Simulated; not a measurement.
# CdH: levels of theory, part 2 of 2

The task, for CdH: compare levels of theory; the runs are harmonic vibrations, relaxing the atoms and batch in weak fields.

DFT unrestricted wB97X-V, Gaussian basis aug-cc-pVTZ-PP-on-Cd, aug-cc-pVTZ, and further levels as typed in the inputs.

## (6) Relaxing the atoms: MP2 on unrestricted Hartree-Fock, Gaussian basis aug-cc-pVTZ-PP-on-Cd, aug-cc-pVTZ

Input file input.yaml:

```yaml
relax:
  f_tol: 0.001
  max_steps: 200
crystal:
  periodic: [false, false, false]
  atoms:
    - { symbol: Cd, position_ang: [0.0, 0.0, -0.88] }
    - { symbol: H, position_ang: [0.0, 0.0, 0.88] }
magnetization:
  spin_polarized: true
  initial_magnetization: 1
basis:
  gaussian: { orbitals: aug-cc-pVTZ-PP-on-Cd_aug-cc-pVTZ.json }
hamiltonian:
  xc: hf
correlation:
  method: mp2
  frozen_orbitals: { Cd: 4, H: 0 }
```

Run with:

```
$ dft run input.yaml --threads 4 --pin off --max-ram 6144MiB --backend cpu --events-out ev --progress --plain --runs-dir out
```

Log, cut to the lines that bear on the results:

```text
Warning: RAYON_NUM_THREADS=4 ignored (pool sized by the plan → 4); use --threads N
[...]
Functional definition: HF
[...]
761 factors; integrals over basis functions are off by at most 3.2e-4 eV
[...]
mean field -4554.17484952 eV, -167.3628387892 hartree, gradient 3.1e-6 eV, S^2 0.772310; 4 other end points of the search recorded, 0 dependent functions left out
4 core orbitals not correlated: weight in the atoms' cores, before any rotation towards them, 1.000 or more for the frozen orbitals, at most 0.000 for the correlated occupied ones
reference -4554.17484952 eV, -167.3628387892 hartree; 7, 6 occupied and 100, 101 virtual orbitals, 761 factors
second order -12.75434349 eV of doubles, -0.00000000 eV of singles
[...]
relax step   1: F+E_penalty+E_count = -4566.92919301 eV  Δ(F+E_penalty+E_count) = +0.000e0 eV  max|allowed force component| = 2.476e-1 eV/Å  Δτ_max = 0.0000 Å  (237 SCF iters, accepted)
[...]
761 factors; integrals over basis functions are off by at most 2.9e-4 eV
[...]
mean field -4554.16490917 eV, -167.3624734880 hartree, gradient 1.4e-6 eV, S^2 0.770053; 5 other end points of the search recorded, 0 dependent functions left out
4 core orbitals not correlated: weight in the atoms' cores, before any rotation towards them, 1.000 or more for the frozen orbitals, at most 0.000 for the correlated occupied ones
reference -4554.16490917 eV, -167.3624734880 hartree; 7, 6 occupied and 100, 101 virtual orbitals, 761 factors
second order -12.76816208 eV of doubles, -0.00000000 eV of singles
[...]
Total energy: -4566.93307125 eV, -167.8316947899 hartree
Atom 0 at     0.000000     0.000000    -0.864708 Å, force    -0.000000     0.000000    -0.000347 eV/Å
Atom 1 at    -0.000000    -0.000000     0.864708 Å, force     0.000000    -0.000000     0.000347 eV/Å
Dipole moment:     0.000000    -0.000000    -0.159109 e Å
Checks for a lower state left out: cluster_reference
```

It took 7.1 s on 4 threads of Arm Neoverse V1, shared host; peak memory 0.28 GiB.

The steps of the relaxation:

```csv
step,E - E(step 1) (eV),largest force component (eV/Å)
1,0.0000,0.2476
2,-0.0038,0.0435
3,-0.0039,0.0003
```

Step 1 is the start.

Before: Bond lengths: Cd1–H2 1.760 Å.

After: Bond lengths: Cd1–H2 1.729 Å.

## (7) Batch in weak fields

It takes final geometries of earlier steps.

Input file input.yaml:

```yaml
magnetization:
  spin_polarized: true
  initial_magnetization: 1
hamiltonian:
  xc: hf
correlation:
  method: mp2
  frozen_orbitals: { Cd: 4, H: 0 }
batch:
  members: [f0p.yaml, f0m.yaml, f1p.yaml, f1m.yaml, f2p.yaml, f2m.yaml]
output:
  forces: true
# f0m.yaml, one of 6 members:
crystal:
  periodic: [false, false, false]
  atoms:
    - { symbol: Cd, position_ang: [0.0, 0.0, -0.86470835] }
    - { symbol: H, position_ang: [0.0, 0.0, 0.86470835] }
basis:
  gaussian:
    orbitals: aug-cc-pVTZ-PP-on-Cd_aug-cc-pVTZ.json
    point_charges:
      - { charge: 2.500062, position_ang: [60.0, 0.0, 0.0] }
      - { charge: -2.500062, position_ang: [-60.0, 0.0, 0.0] }
```

Log, cut to the lines that bear on the results:

```text
Warning: RAYON_NUM_THREADS=4 ignored (pool sized by the plan → 4); use --threads N
[...]
[... 1 set-up line as earlier in the session ...]
[...]
Member 3: Total energy: -4566.93315670 eV, -167.8316979301 hartree
Member 3: Atom 0 at     0.000000     0.000000    -0.864708 Å, force     0.000000    -0.001851    -0.000344 eV/Å
Member 3: Atom 1 at     0.000000     0.000000     0.864708 Å, force    -0.000000     0.001844     0.000344 eV/Å
Member 3: Dipole moment:     0.000000    -0.008725    -0.159099 e Å
Member 2: Total energy: -4566.93315670 eV, -167.8316979301 hartree
Member 2: Atom 0 at     0.000000     0.000000    -0.864708 Å, force     0.000000     0.001851    -0.000344 eV/Å
Member 2: Atom 1 at     0.000000     0.000000     0.864708 Å, force    -0.000000    -0.001844     0.000344 eV/Å
Member 2: Dipole moment:     0.000000     0.008725    -0.159099 e Å
Member 1: Total energy: -4566.93315670 eV, -167.8316979301 hartree
[...]
Member 1: Dipole moment:    -0.008725     0.000000    -0.159099 e Å
Member 0: Total energy: -4566.93315670 eV, -167.8316979301 hartree
Member 0: Atom 0 at     0.000000     0.000000    -0.864708 Å, force     0.001851    -0.000000    -0.000344 eV/Å
Member 0: Atom 1 at     0.000000     0.000000     0.864708 Å, force    -0.001844     0.000000     0.000344 eV/Å
Member 0: Dipole moment:     0.008725     0.000000    -0.159099 e Å
Member 4: Total energy: -4566.93000860 eV, -167.8315822397 hartree
Member 4: Atom 0 at     0.000000     0.000000    -0.864708 Å, force     0.000000     0.000000     0.008632 eV/Å
Member 4: Atom 1 at     0.000000     0.000000     0.864708 Å, force    -0.000000    -0.000000    -0.008646 eV/Å
Member 4: Dipole moment:     0.000000     0.000000    -0.147830 e Å
Member 5: Total energy: -4566.93635591 eV, -167.8318154990 hartree
Member 5: Atom 0 at     0.000000     0.000000    -0.864708 Å, force     0.000000    -0.000000    -0.009494 eV/Å
Member 5: Atom 1 at     0.000000     0.000000     0.864708 Å, force    -0.000000     0.000000     0.009507 eV/Å
Member 5: Dipole moment:    -0.000000    -0.000000    -0.170360 e Å
```

Wall time 8.6 s (4 threads of Arm Neoverse V1, shared host); peak memory 0.8 GiB.

## (8) Harmonic vibrations

It takes the final geometry of step 7.

Input file input.yaml:

```yaml
crystal:
  periodic: [false, false, false]
  atoms:
    - { symbol: Cd, position_ang: [0.0, 0.0, -0.86470835] }
    - { symbol: H, position_ang: [0.0, 0.0, 0.86470835] }
magnetization:
  spin_polarized: true
  initial_magnetization: 1
basis:
  gaussian: { orbitals: aug-cc-pVTZ-PP-on-Cd_aug-cc-pVTZ.json }
hamiltonian:
  xc: hf
correlation:
  method: mp2
  frozen_orbitals: { Cd: 4, H: 0 }
phonons: {}
```

Run with:

```
$ dft run input.yaml --threads 4 --pin off --max-ram 6144MiB --backend cpu --events-out ev --progress --plain --runs-dir out
```

Log, cut to the lines that bear on the results:

```text
Warning: RAYON_NUM_THREADS=4 ignored (pool sized by the plan → 4); use --threads N
[...]
[... 1 set-up line as earlier in the session ...]
[...]
761 factors; integrals over basis functions are off by at most 3.7e-4 eV
[...]
mean field -4554.16490917 eV, -167.3624734881 hartree, gradient 3.9e-6 eV, S^2 0.770053; 4 other end points of the search recorded, 0 dependent functions left out
4 core orbitals not correlated: weight in the atoms' cores, before any rotation towards them, 1.000 or more for the frozen orbitals, at most 0.000 for the correlated occupied ones
reference -4554.16490917 eV, -167.3624734881 hartree; 7, 6 occupied and 100, 101 virtual orbitals, 761 factors
second order -12.76816211 eV of doubles, -0.00000000 eV of singles
[...]
761 factors; integrals over basis functions are off by at most 3.7e-4 eV
[...]
second order -12.76697709 eV of doubles, -0.00000000 eV of singles
[...]
761 factors; integrals over basis functions are off by at most 3.6e-4 eV
mean field -4554.16368588 eV, -167.3624285332 hartree, gradient 8.7e-7 eV, S^2 0.769882; 0 other end points of the search recorded, 0 dependent functions left out
4 core orbitals not correlated: weight in the atoms' cores, before any rotation towards them, 1.000 or more for the frozen orbitals, at most 0.000 for the correlated occupied ones
reference -4554.16368588 eV, -167.3624285332 hartree; 7, 6 occupied and 100, 101 virtual orbitals, 761 factors
second order -12.76935706 eV of doubles, -0.00000000 eV of singles
[...]
Total energy: -4566.93307127 eV, -167.8316947909 hartree
Atom 0 at     0.000000     0.000000    -0.864708 Å, force    -0.000000    -0.000000    -0.000347 eV/Å
Atom 1 at     0.000000     0.000000     0.864708 Å, force     0.000000     0.000000     0.000347 eV/Å
Dipole moment:    -0.000000     0.000000    -0.159109 e Å
Vibrations: 1542.48 cm⁻¹, zero-point energy 0.095622 eV
Checks for a lower state left out: cluster_reference
```

Run time: 17 s. Hardware: 4 threads of Arm Neoverse V1, shared host; peak memory 0.28 GiB.

Harmonic frequencies from the force constants, with rigid motions projected out (i: imaginary):

| mode | cm⁻¹ | IR (km/mol) |
| --- | --- | --- |
| 1 | 1543 | 201.0 |

## (9) Summary of results

This closing draws on all 2 parts.

| step | level | energy above the lowest (eV) | charge | 2S+1 typed | ⟨S²⟩ | dipole (D) | bond (Å) | time |
| --- | --- | --- | --- | --- | --- | --- | --- | --- |
| 2 | unrestricted wB97X-V, Gaussian basis aug-cc-pVTZ-PP-on-Cd, aug-cc-pVTZ | n/a | 0 | 2 | 0.76 | 0.79 | 1.749 | 19 s |
| 3 | unrestricted B2PLYP, Gaussian basis aug-cc-pVTZ-PP-on-Cd, aug-cc-pVTZ | 0.000 | 0 | 2 | 0.76 | 0.74 | 1.769 | 12 s |
| 5 | unrestricted B2PLYP, Gaussian basis aug-cc-pVTZ-PP-on-Cd, aug-cc-pVTZ | 0.000 | 0 | 2 | 0.76 | 0.74 | 1.769 | 37 s |
| 6 | MP2 on unrestricted Hartree-Fock, Gaussian basis aug-cc-pVTZ-PP-on-Cd, aug-cc-pVTZ | 0.000 | 0 | 2 | 0.77 | 0.76 | 1.729 | 7.1 s |
| 8 | MP2 on unrestricted Hartree-Fock, Gaussian basis aug-cc-pVTZ-PP-on-Cd, aug-cc-pVTZ | 0.000 | 0 | 2 | 0.77 | 0.76 | 1.729 | 17 s |

Energies compare only among runs of one formula, size, charge, level and basis; each such set counts from its lowest member.

```
                     quantity      value
harmonic frequencies (step 2)  1525 cm⁻¹
   zero-point energy (step 2)   0.095 eV
 mean polarisability (step 4)    7.25 Å³
harmonic frequencies (step 5)  1405 cm⁻¹
   zero-point energy (step 5)   0.087 eV
 mean polarisability (step 7)    6.89 Å³
harmonic frequencies (step 8)  1543 cm⁻¹
   zero-point energy (step 8)   0.096 eV
```

What this shows: In step 2 all modes are real: a minimum. In step 5 all modes are real: a minimum. In step 8 all modes are real: a minimum.
